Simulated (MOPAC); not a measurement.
# A workflow on C3H5B− (SMILES B[C-]1[CH]C1)

Wanted: a structure relaxation (doublet C3H5B−, MNDO), then vibrational wavenumbers (doublet C3H5B−, MNDO), then energy and one-electron properties (doublet C3H5B−, MNDO), then a single-point energy (singlet [C3H5B]2−, MNDO), then a geometry optimisation (singlet [C3H5B]2−, MNDO) of C3H5B. 

Program for the calculation: MOPAC 23.2.5.

3 further runs of the same task are left out: 2 that didn't finish, 1 set aside as unsound or not needed.

## 1. Starting point

The species is C3H5B− (9 atoms), meant as a doublet with charge -1. As SMILES, `B[C-]1[CH]C1`. The coordinates come from a GFN2-xTB relaxation. The run starts from this shape.

Bond lengths: B1–C2 1.461 Å, C2–C3 1.384 Å, C2–C4 1.509 Å, C3–C4 1.489 Å, B1–H5 1.206 Å, B1–H6 1.208 Å, C3–H7 1.082 Å, C4–H8 1.099 Å, C4–H9 1.104 Å. Some angles: B1–C2–C3 153.9°, B1–C2–C4 144.2°, C3–C2–C4 61.8°, C2–C3–C4 63.2°, C2–C4–C3 55.0°, C2–B1–H5 121.6°, C2–B1–H6 122.1°, C2–C3–H7 136.0°, C4–C3–H7 130.7°, C2–C4–H8 121.2°.

## 2. A geometry optimisation at MNDO (COSMO water) (run 1)

The input, mol.mop:

```
MNDO GNORM=0.1 CYCLES=300 PRECISE UHF CHARGE=-1 EPS=78.4 AUX(PRECISION=6) T=10M THREADS=1
C3H5B

B     -1.021830 1     1.248840 1     0.353800 1
C     -0.036140 1     0.261770 1    -0.080600 1
C      1.091680 1    -0.149420 1    -0.770080 1
C      0.311630 1    -1.206740 1    -0.068920 1
H     -0.913170 1     2.416570 1     0.072240 1
H     -1.976950 1     0.948080 1     1.029160 1
H      2.148100 1     0.081960 1    -0.743430 1
H     -0.258960 1    -1.932450 1    -0.665380 1
H      0.655640 1    -1.668610 1     0.873220 1
```

Launch:

```console
$ mopac mol.mop
```

mol.out, cut to the lines that bear on the results:

```text
MOPAC v23.2.5
MNDO CALCULATION RESULTS
[...]
 *  GNORM      - EXIT WHEN GRADIENT NORM DROPS BELOW 0.100
[...]
           Empirical Formula: C3 H5 B  =     9 atoms
      MOLECULAR POINT GROUP   :   C1
[...]
 CYCLE:     1 TIME:   0.008 TIME LEFT: 10.00M  GRAD.:   148.149 HEAT: -18.58679
[...]
 CYCLE:    30 TIME:   0.004 TIME LEFT: 10.00M  GRAD.:     0.082 HEAT: -28.50420
[...]
     SCF FIELD WAS ACHIEVED
[...]
          FINAL HEAT OF FORMATION =        -28.50420 KCAL/MOL =    -119.26157 KJ/MOL
          VAN DER WAALS AREA      =        104.13 SQUARE ANGSTROMS
          DIELECTRIC ENERGY       =         -2.82538 EV
          COSMO AREA              =        104.13 SQUARE ANGSTROMS
          COSMO VOLUME            =         86.97 CUBIC ANGSTROMS
          GRADIENT NORM           =          0.08189          =       0.02730 PER ATOM
          IONIZATION POTENTIAL    =          7.217069 EV
          ALPHA SOMO LUMO (EV)    =         -7.217  3.348
          BETA  SOMO LUMO (EV)    =         -8.669  1.397
          NO. OF ALPHA ELECTRONS  =         11
          NO. OF BETA  ELECTRONS  =         10
          MOLECULAR WEIGHT        =         51.8825         POINT GROUP:  Cs
[...]
                             CARTESIAN COORDINATES
   1    B       -0.999846517     1.227313297     0.332391385
   2    C       -0.081256749     0.264626244    -0.038206595
   3    C        1.143529224    -0.127125419    -0.640880531
   4    C        0.302540723    -1.204954423    -0.058032213
   5    H       -0.852008997     2.361192297     0.108658213
   6    H       -1.989679025     0.977199353     0.893750831
   7    H        2.042643209     0.110017195    -1.147199802
   8    H       -0.225570078    -1.911688471    -0.714531387
   9    H        0.615416043    -1.713658205     0.865306342
           Empirical Formula: C3 H5 B  =     9 atoms
      MOLECULAR POINT GROUP   :   Cs
[...]
              NET ATOMIC CHARGES AND DIPOLE CONTRIBUTIONS
  ATOM NO.   TYPE          CHARGE      No. of ELECS.   s-Pop       p-Pop
    1          B          -0.290410        3.2904     1.14889     2.14152
    2          C          -0.316201        4.3162     1.19317     3.12304
    3          C          -0.271054        4.2711     1.24764     3.02341
    4          C          -0.021116        4.0211     1.20125     2.81986
    5          H          -0.092466        1.0925     1.09247
    6          H          -0.092674        1.0927     1.09267
    7          H           0.108356        0.8916     0.89164
    8          H          -0.012369        1.0124     1.01237
    9          H          -0.012067        1.0121     1.01207
 DIPOLE           X         Y         Z       TOTAL
 POINT-CHG.     2.782    -3.015    -1.103     4.248
 HYBRID         0.226    -0.256    -0.082     0.351
 SUM            3.009    -3.271    -1.185     4.599
[...]
                    (S**2)  =    0.778111
[...]
 * JOB ENDED NORMALLY *
[...]
```

It took 0.12 s on 1 thread of Intel Xeon 6975P-C (Granite Rapids), shared host.

Steps, from the record of the run:

| step | energy from the first frame kept (eV) | largest force (eV/Å) |
| --- | --- | --- |
| 0 | 0.0000 | 5.1025 |
| 2 | -0.2990 | 1.8526 |
| 4 | -0.3537 | 0.5524 |
| 6 | -0.3706 | 0.8039 |
| 8 | -0.3909 | 0.5427 |
| 10 | -0.4106 | 0.2050 |
| 12 | -0.4187 | 0.1501 |
| 14 | -0.4197 | 0.0406 |
| 16 | -0.4212 | 0.0470 |
| 18 | -0.4250 | 0.0448 |
| 20 | -0.4253 | 0.0205 |
| 22 | -0.4259 | 0.0172 |
| 24 | -0.4267 | 0.0096 |
| 26 | -0.4300 | 0.0079 |
| 28 | -0.4301 | 0.0028 |
| 29 | -0.4301 | 0.0018 |

After the run. Bond lengths: B1–C2 1.381 Å, C2–C3 1.420 Å, C2–C4 1.519 Å, C3–C4 1.486 Å, B1–H5 1.165 Å, B1–H6 1.165 Å, C3–H7 1.059 Å, C4–H8 1.100 Å, C4–H9 1.100 Å. Some angles: B1–C2–C3 151.6°, B1–C2–C4 147.8°, C3–C2–C4 60.6°, C2–C3–C4 63.0°, C2–C4–C3 56.4°, C2–B1–H5 122.8°, C2–B1–H6 123.0°, C2–C3–H7 150.9°, C4–C3–H7 146.2°, C2–C4–H8 120.5°.

## 3. Vibrational wavenumbers at MNDO (COSMO water) (run 2)

The input, c3h5b.mop:

```
MNDO EPS=78.4 DOUBLET PRECISE CHARGE=-1 UHF THERMO(200,400,100) FORCE AUX(PRECISION=6) THREADS=1
C3H5B

B     -0.999847 1     1.227313 1     0.332391 1
C     -0.081257 1     0.264626 1    -0.038207 1
C      1.143529 1    -0.127125 1    -0.640881 1
C      0.302541 1    -1.204954 1    -0.058032 1
H     -0.852009 1     2.361192 1     0.108658 1
H     -1.989679 1     0.977199 1     0.893751 1
H      2.042643 1     0.110017 1    -1.147200 1
H     -0.225570 1    -1.911688 1    -0.714531 1
H      0.615416 1    -1.713658 1     0.865306 1
```

Launch:

```console
$ mopac c3h5b.mop
```

c3h5b.out, cut to the lines that bear on the results:

```text
MOPAC v23.2.5
MNDO CALCULATION RESULTS
[...]
           Empirical Formula: C3 H5 B  =     9 atoms
      MOLECULAR POINT GROUP   :   Cs
[...]
 DIPOLE           X         Y         Z       TOTAL
 POINT-CHG.    -3.925     0.178     0.001     3.929
 HYBRID         0.352    -0.017     0.006     0.353
 SUM           -3.573     0.161     0.007     3.577
          GRADIENT NORM =   0.46296
[...]
          ZERO POINT ENERGY      45.519 KCAL/MOL
[...]
 FREQUENCY           358.64         B 1 -- C 2         +25.0% ( 95.1%)      0.0%
[...]
 FREQUENCY           360.81         B 1 -- C 2         +23.4% (168.9%)      0.0%
[...]
 FREQUENCY          2936.43         B 1 -- H 6         +78.3% ( 90.4%)     99.5%
[...]
 FREQUENCY          3290.99         C 4 -- H 9         +49.1% ( 72.3%)     97.8%
[...]
 FREQUENCY          3352.62         C 4 -- H 9         +49.3% ( 69.5%)     96.6%
[...]
 FREQUENCY          3591.16         C 3 -- H 7         +96.8% ( 99.9%)    100.0%
[...]
           FORCE CONSTANT IN CARTESIAN COORDINATES (Millidynes/A)
    ATOM   CHEMICAL       X               Y               Z
   NUMBER   SYMBOL  FORCE CONSTANT  FORCE CONSTANT  FORCE CONSTANT
      1       B       11.142858        7.640470        1.495427
      2       C       15.804953        3.995129        1.464343
      3       C        7.972284       12.757156        0.945927
      4       C        5.967056       10.780392        8.363927
      5       H        1.927339        3.486112        0.258132
      6       H        2.069818        3.510321        0.253123
      7       H        2.404431        5.175271        0.073335
      8       H        1.065457        2.123606        4.312175
      9       H        1.060964        2.096202        4.344072
[...]
 * JOB ENDED NORMALLY *
[...]
```

Wall time 0.34 s (1 thread of Intel Xeon 6975P-C (Granite Rapids), shared host).

## 4. Energy and one-electron properties at MNDO (COSMO water) (run 3)

The input, calc.mop:

```
CHARGE=-1 UHF DOUBLET MULLIK MULLIK EPS=78.4 DENSITY 1SCF MNDO THREADS=1 AUX(PRECISION=6)
MNDO properties

B     -0.999847 1     1.227313 1     0.332391 1
C     -0.081257 1     0.264626 1    -0.038207 1
C      1.143529 1    -0.127125 1    -0.640881 1
C      0.302541 1    -1.204954 1    -0.058032 1
H     -0.852009 1     2.361192 1     0.108658 1
H     -1.989679 1     0.977199 1     0.893751 1
H      2.042643 1     0.110017 1    -1.147200 1
H     -0.225570 1    -1.911688 1    -0.714531 1
H      0.615416 1    -1.713658 1     0.865306 1
```

Launch:

```console
$ mopac calc.mop
```

calc.out:

```text
MOPAC v23.2.5
MNDO CALCULATION RESULTS

 *  MNDO       - The MNDO Hamiltonian to be used
 *  DOUBLET    - SPIN STATE DEFINED AS A DOUBLET
 *  UHF        - UNRESTRICTED HARTREE-FOCK CALCULATION
 *
 *
 *
 *                 CHARGE ON SYSTEM = -1
 *
 *
 *
 *  EPS=78.4   - USE COSMO IMPLICIT SOLVATION MODEL
 *  1SCF       - DO 1 SCF AND THEN STOP
 *  THREADS=1  - MULTI-THREADING NOT USED
 *  AUX        - OUTPUT AUXILIARY INFORMATION
 *  DENSITY    - FINAL DENSITY MATRIX TO BE PRINTED
 *  MULLIK     - THE MULLIKEN ANALYSIS TO BE PERFORMED
CHARGE=-1 UHF DOUBLET MULLIK MULLIK EPS=78.4 DENSITY 1SCF MNDO THREADS=1 AUX(PRECISION=6)
 MNDO properties

   ATOM   CHEMICAL          X               Y               Z
  NUMBER   SYMBOL      (ANGSTROMS)     (ANGSTROMS)     (ANGSTROMS)

     1       B         -0.99984700  *   1.22731300  *   0.33239100  *
     2       C         -0.08125700  *   0.26462600  *  -0.03820700  *
     3       C          1.14352900  *  -0.12712500  *  -0.64088100  *
     4       C          0.30254100  *  -1.20495400  *  -0.05803200  *
     5       H         -0.85200900  *   2.36119200  *   0.10865800  *
     6       H         -1.98967900  *   0.97719900  *   0.89375100  *
     7       H          2.04264300  *   0.11001700  *  -1.14720000  *
     8       H         -0.22557000  *  -1.91168800  *  -0.71453100  *
     9       H          0.61541600  *  -1.71365800  *   0.86530600  *

          CARTESIAN COORDINATES

    NO.       ATOM           X           Y           Z

     1         B         -0.9998      1.2273      0.3324
     2         C         -0.0813      0.2646     -0.0382
     3         C          1.1435     -0.1271     -0.6409
     4         C          0.3025     -1.2050     -0.0580
     5         H         -0.8520      2.3612      0.1087
     6         H         -1.9897      0.9772      0.8938
     7         H          2.0426      0.1100     -1.1472
     8         H         -0.2256     -1.9117     -0.7145
     9         H          0.6154     -1.7137      0.8653

           Empirical Formula: C3 H5 B  =     9 atoms

      MOLECULAR POINT GROUP   :   Cs

 DOUBLET STATE CALCULATION

          UHF CALCULATION, NO. OF ALPHA ELECTRONS =   11
                           NO. OF BETA  ELECTRONS =   10

 -------------------------------------------------------------------------------
 CHARGE=-1 UHF DOUBLET MULLIK MULLIK EPS=78.4 DENSITY 1SCF MNDO THREADS=1 AUX(PRECISION=6)
 MNDO properties

     1SCF WAS SPECIFIED, SO BFGS WAS NOT USED
     SCF FIELD WAS ACHIEVED

                              MNDO CALCULATION

          FINAL HEAT OF FORMATION =        -28.50420 KCAL/MOL =    -119.26157 KJ/MOL
          VAN DER WAALS AREA      =        104.13 SQUARE ANGSTROMS

          DIELECTRIC ENERGY       =         -2.82541 EV
          COSMO AREA              =        104.13 SQUARE ANGSTROMS
          COSMO VOLUME            =         86.97 CUBIC ANGSTROMS

          IONIZATION POTENTIAL    =          7.217099 EV
          ALPHA SOMO LUMO (EV)    =         -7.217  3.348
          BETA  SOMO LUMO (EV)    =         -8.669  1.397
          NO. OF ALPHA ELECTRONS  =         11
          NO. OF BETA  ELECTRONS  =         10
          MOLECULAR WEIGHT        =         51.8825         POINT GROUP:  Cs

          MOLECULAR DIMENSIONS (Angstroms)

            Atom       Atom       Distance
            H     7    H     6     4.60186
            H     5    H     9     4.04702
            H     8    H     5     1.75535

          SCF CALCULATIONS        =          2

          WALL-CLOCK TIME         =      0.008 SECONDS
          COMPUTATION TIME        =      0.006 SECONDS

   ATOM   CHEMICAL          X               Y               Z
  NUMBER   SYMBOL      (ANGSTROMS)     (ANGSTROMS)     (ANGSTROMS)

     1       B         -0.99984700  *   1.22731300  *   0.33239100  *
     2       C         -0.08125700  *   0.26462600  *  -0.03820700  *
     3       C          1.14352900  *  -0.12712500  *  -0.64088100  *
     4       C          0.30254100  *  -1.20495400  *  -0.05803200  *
     5       H         -0.85200900  *   2.36119200  *   0.10865800  *
     6       H         -1.98967900  *   0.97719900  *   0.89375100  *
     7       H          2.04264300  *   0.11001700  *  -1.14720000  *
     8       H         -0.22557000  *  -1.91168800  *  -0.71453100  *
     9       H          0.61541600  *  -1.71365800  *   0.86530600  *

                             CARTESIAN COORDINATES

   1    B       -0.999847000     1.227313000     0.332391000
   2    C       -0.081257000     0.264626000    -0.038207000
   3    C        1.143529000    -0.127125000    -0.640881000
   4    C        0.302541000    -1.204954000    -0.058032000
   5    H       -0.852009000     2.361192000     0.108658000
   6    H       -1.989679000     0.977199000     0.893751000
   7    H        2.042643000     0.110017000    -1.147200000
   8    H       -0.225570000    -1.911688000    -0.714531000
   9    H        0.615416000    -1.713658000     0.865306000

           Empirical Formula: C3 H5 B  =     9 atoms

      MOLECULAR POINT GROUP   :   Cs

          ALPHA EIGENVALUES
 -39.35490 -24.69341 -22.72536 -17.86854 -14.45325 -14.38122 -13.35337 -10.96207
 -10.05498  -9.80453  -7.21710   3.34759   3.77110   3.94919   4.95629   5.01663
   5.31761   5.95340   6.48319   7.39801   8.70976

           BETA EIGENVALUES
 -38.90865 -24.55674 -21.92365 -17.66239 -14.36218 -14.15752 -13.33268 -10.70099
 -10.03846  -8.66926   1.39735   3.89833   4.08477   4.10726   5.02146   5.32650
   5.63310   6.10361   6.82582   7.58978   8.68786

              NET ATOMIC CHARGES AND DIPOLE CONTRIBUTIONS

  ATOM NO.   TYPE          CHARGE      No. of ELECS.   s-Pop       p-Pop
    1          B          -0.290456        3.2905     1.14890     2.14156
    2          C          -0.316196        4.3162     1.19316     3.12303
    3          C          -0.271054        4.2711     1.24765     3.02341
    4          C          -0.021123        4.0211     1.20125     2.81987
    5          H          -0.092450        1.0925     1.09245
    6          H          -0.092660        1.0927     1.09266
    7          H           0.108365        0.8916     0.89163
    8          H          -0.012364        1.0124     1.01236
    9          H          -0.012062        1.0121     1.01206
 DIPOLE           X         Y         Z       TOTAL
 POINT-CHG.     2.782    -3.015    -1.103     4.248
 HYBRID         0.226    -0.256    -0.082     0.351
 SUM            3.009    -3.271    -1.185     4.599

                     DENSITY MATRIX IS

               S  B  1   PX  B  1   PY  B  1   PZ  B  1    S  C  2   PX  C  2
 ------------------------------------------------------------------------------
  S  B    1   1.148897
 PX  B    1  -0.032213   0.735999
 PY  B    1   0.034326  -0.020711   0.771212
 PZ  B    1   0.012708  -0.073662  -0.011799   0.634347
  S  C    2   0.400164   0.375581  -0.398181  -0.151427   1.193163
 PX  C    2  -0.289195   0.013347   0.356602   0.391380  -0.059509   1.002881
 PY  C    2   0.302494   0.355171  -0.145042  -0.067562   0.054735   0.052872
 PZ  C    2   0.117210   0.392392  -0.067716   0.628803   0.024181   0.139605
  S  C    3  -0.024314  -0.010654   0.026991   0.002570   0.254241   0.406800
 PX  C    3   0.045160   0.024889  -0.037106   0.015680  -0.323038  -0.337565
 PY  C    3  -0.060852  -0.019724   0.040154   0.011766   0.258191   0.412088
 PZ  C    3  -0.016304   0.014172   0.020483   0.036390   0.139463   0.326033
  S  C    4  -0.017527  -0.018317   0.006605   0.008926   0.184147  -0.042554
 PX  C    4   0.064187   0.045397  -0.028290  -0.015828  -0.238064   0.106335
 PY  C    4  -0.046092  -0.039984   0.013570   0.020964   0.329154  -0.037068
 PZ  C    4  -0.028356  -0.013934   0.014516   0.015457   0.085407   0.018433
  S  H    5   0.553047   0.112150   0.770390  -0.157908  -0.063953   0.063697
  S  H    6   0.553378  -0.672263  -0.183009   0.382712  -0.062860   0.056328
  S  H    7   0.010257   0.004372  -0.018673  -0.000343  -0.042728  -0.109442
  S  H    8   0.005101   0.048193   0.008873   0.066860  -0.023745   0.054870
  S  H    9   0.004883  -0.028947  -0.009225  -0.076965  -0.023581  -0.007768

              PY  C  2   PZ  C  2    S  C  3   PX  C  3   PY  C  3   PZ  C  3
 ------------------------------------------------------------------------------
 PY  C    2   0.919894
 PZ  C    2   0.016695   1.200257
  S  C    3   0.033315  -0.221000   1.247647
 PX  C    3   0.010362   0.376580   0.065180   0.941420
 PY  C    3   0.146924  -0.191517   0.021971  -0.041308   1.027294
 PZ  C    3   0.022500   0.195850  -0.038110   0.094128   0.031972   1.054693
  S  C    4  -0.386672   0.071357   0.195848  -0.099616  -0.378504   0.100648
 PX  C    4   0.437260  -0.041378   0.357749  -0.077108  -0.549469   0.195201
 PY  C    4  -0.580622   0.109545   0.171604  -0.099516  -0.261635   0.106191
 PZ  C    4  -0.143294   0.140361  -0.211965   0.138683   0.345420   0.043003
  S  H    5  -0.053666  -0.027161  -0.026703   0.024100  -0.028193  -0.009083
  S  H    6  -0.069858  -0.021425   0.051886  -0.062011   0.081447   0.022586
  S  H    7  -0.049242   0.064491   0.634039   0.622790   0.162261  -0.350276
  S  H    8   0.082037   0.036790  -0.024829   0.021075   0.087354   0.013885
  S  H    9   0.067061  -0.080596  -0.024745  -0.008500   0.080570  -0.041707

               S  C  4   PX  C  4   PY  C  4   PZ  C  4    S  H  5    S  H  6
 ------------------------------------------------------------------------------
  S  C    4   1.201254
 PX  C    4  -0.022562   1.036008
 PY  C    4  -0.055102  -0.068162   0.863689
 PZ  C    4   0.018950  -0.070171   0.039075   0.920172
  S  H    5   0.046922  -0.082549   0.083731   0.033453   1.092450
  S  H    6  -0.028586   0.024473  -0.043546  -0.007587  -0.151014   1.092660
  S  H    7  -0.031435  -0.136991  -0.004290   0.073467   0.013498  -0.023115
  S  H    8   0.528315  -0.396940  -0.505128  -0.508460  -0.013263   0.008537
  S  H    9   0.528413   0.244721  -0.354158   0.697071  -0.013233   0.008595

               S  H  7    S  H  8    S  H  9
 ------------------------------------------
  S  H    7   0.891635
  S  H    8   0.010755   1.012364
  S  H    9   0.010594  -0.120998   1.012062

          ATOMIC ORBITAL ELECTRON POPULATIONS

     Atom    s        px        py        pz
    1  B   1.14890   0.73600   0.77121   0.63435
    2  C   1.19316   1.00288   0.91989   1.20026
    3  C   1.24765   0.94142   1.02729   1.05469
    4  C   1.20125   1.03601   0.86369   0.92017
    5  H   1.09245
    6  H   1.09266
    7  H   0.89163
    8  H   1.01236
    9  H   1.01206

                    (SZ)    =    0.500000
                    (S**2)  =    0.778083

          ATOMIC ORBITAL SPIN POPULATIONS

    Atom   Total    s     px     py     pz
         Atomic
    1  B  0.2484  0.014  0.055  0.011  0.168
    2  C -0.1220 -0.010 -0.050 -0.006 -0.056
    3  C  0.9967  0.056  0.212  0.077  0.651
    4  C -0.0724 -0.006 -0.042 -0.003 -0.020
    5  H -0.0103 -0.010
    6  H -0.0134 -0.013
    7  H -0.0461 -0.046
    8  H  0.0096  0.010
    9  H  0.0095  0.010

           MULLIKEN POPULATION ANALYSIS

        MULLIKEN POPULATIONS AND CHARGES

      NO.  ATOM   POPULATION      CHARGE
        1    B     3.205987     -0.205987
        2    C     4.376454     -0.376454
        3    C     4.318203     -0.318203
        4    C     4.079531     -0.079531
        5    H     1.098634     -0.098634
        6    H     1.098841     -0.098841
        7    H     0.850588      0.149412
        8    H     0.986065      0.013935
        9    H     0.985699      0.014301

 *                    *
 * JOB ENDED NORMALLY *
 *                    *

 TOTAL JOB TIME:             0.01 SECONDS

 == MOPAC DONE ==
```

It took 0.04 s on 1 thread of Intel Xeon 6975P-C (Granite Rapids), shared host.

Atomic charges (e):

| atom | program's own | Mulliken |
| --- | --- | --- |
| B1 | -0.290 | -0.206 |
| C2 | -0.316 | -0.376 |
| C3 | -0.271 | -0.318 |
| C4 | -0.021 | -0.080 |
| H5 | -0.092 | -0.099 |
| H6 | -0.093 | -0.099 |
| H7 | +0.108 | +0.149 |
| H8 | -0.012 | +0.014 |
| H9 | -0.012 | +0.014 |

(Part 1 of 2 ends here.)
